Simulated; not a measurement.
# GeP6: the cost of one run

Method: DFT PBEsol, scalar-relativistic, plane waves, PAW.

4 further runs of the same task are left out: 1 that didn't finish, 3 set aside as unsound or not needed.

## Step 1: The structure to begin with

It takes space group Cm (No. 8, monoclinic). The conventional cell has a = 10.291 Å, b = 3.317 Å, c = 22.684 Å, α = 90.00°, β = 90.00°, γ = 90.00°. P (site symmetry m) is surrounded by 2 P at 2.23 Å. Around P (site symmetry m) lie 3 P at 2.23 to 2.25 Å. P (site symmetry m) has 3 P at 2.25 to 2.27 Å as nearest neighbours. P (site symmetry m) is surrounded by 4 P at 2.27 to 2.48 Å. P (site symmetry m) has 3 P at 2.24 to 2.48 Å as nearest neighbours. Around P (site symmetry m) lie 3 P at 2.24 to 2.32 Å.

Coordinates:

```
CELL_PARAMETERS angstrom
3.31741 0.00000 0.00000
-1.65871 5.14536 0.00000
0.00000 0.00000 22.68403
ATOMIC_POSITIONS crystal
P 0.89472 0.78943 0.37471
P 0.39472 0.78943 0.44026
P 0.60528 0.21057 0.46723
P 0.06941 0.13815 0.53380
P 0.83007 0.65784 0.52526
P 0.26524 0.52766 0.58504
```

Miller indices refer to the conventional cell of the relaxed bulk, Cmce (No. 64): a = 3.317 Å, b = 10.291 Å, c = 4.197 Å, α = 90.00°, β = 90.00°, γ = 90.00°.

It is a (001) slab, 5.7 Å thick as cut, with 17 Å of vacuum; its outer planes are P (top) and P (bottom). An earlier relaxation, lower half held, gave -4438.6065 eV, work function 4.60 eV (top face), 5.39 eV (bottom face), dipole along +c 0.075 e·Å per cell.

## Step 2: Start: Ge, top (P)

File input.yaml:

```yaml
crystal:
  lattice:
    - [3.3174142224, 0.0, 0.0]
    - [-1.6587071112, 5.145356032, 0.0]
    - [0.0, 0.0, 24.684028822]
  atoms:
    - { symbol: P, position: [0.8947174896, 0.7894349792, 0.344352215] }
    - { symbol: P, position: [0.3947174896, 0.7894349792, 0.4045877707] }
    - { symbol: P, position: [0.6052825104, 0.2105650208, 0.4293701969] }
    - { symbol: P, position: [0.0694122291, 0.1381482553, 0.4905486957] }
    - { symbol: P, position: [0.8300705808, 0.657842947, 0.4827001867] }
    - { symbol: P, position: [0.2652411698, 0.5276566767, 0.5376363434] }
    - { symbol: Ge, position: [0.2652411698, 0.5276566767, 0.6300037611] }
basis:
  ecutwfc: 420
kpoints:
  mp_grid: { grid: [9, 6, 1] }
hamiltonian:
  xc: pbesol
scf:
  occupations: { method: gaussian, width: 0.1 }
output:
  forces: true
  eigenvalues: true
relax:
  adjacent_minimum: "off"
  f_tol: 0.03
  max_steps: 70
  constraints: [{ sites: [0, 1, 2] }]
efield:
  axis: 3
  dipole_correction: true
  ramp_width: 0.04
```

Command:

```sh
$ dft run input.yaml --threads 1 --pin off --max-ram 2560MiB --backend cpu --events-out ev --progress --plain --runs-dir out
```

What time and memory should one allow on 1 thread of Arm Neoverse V2, shared host?

About 7 min, with a peak of 0.66 GiB.
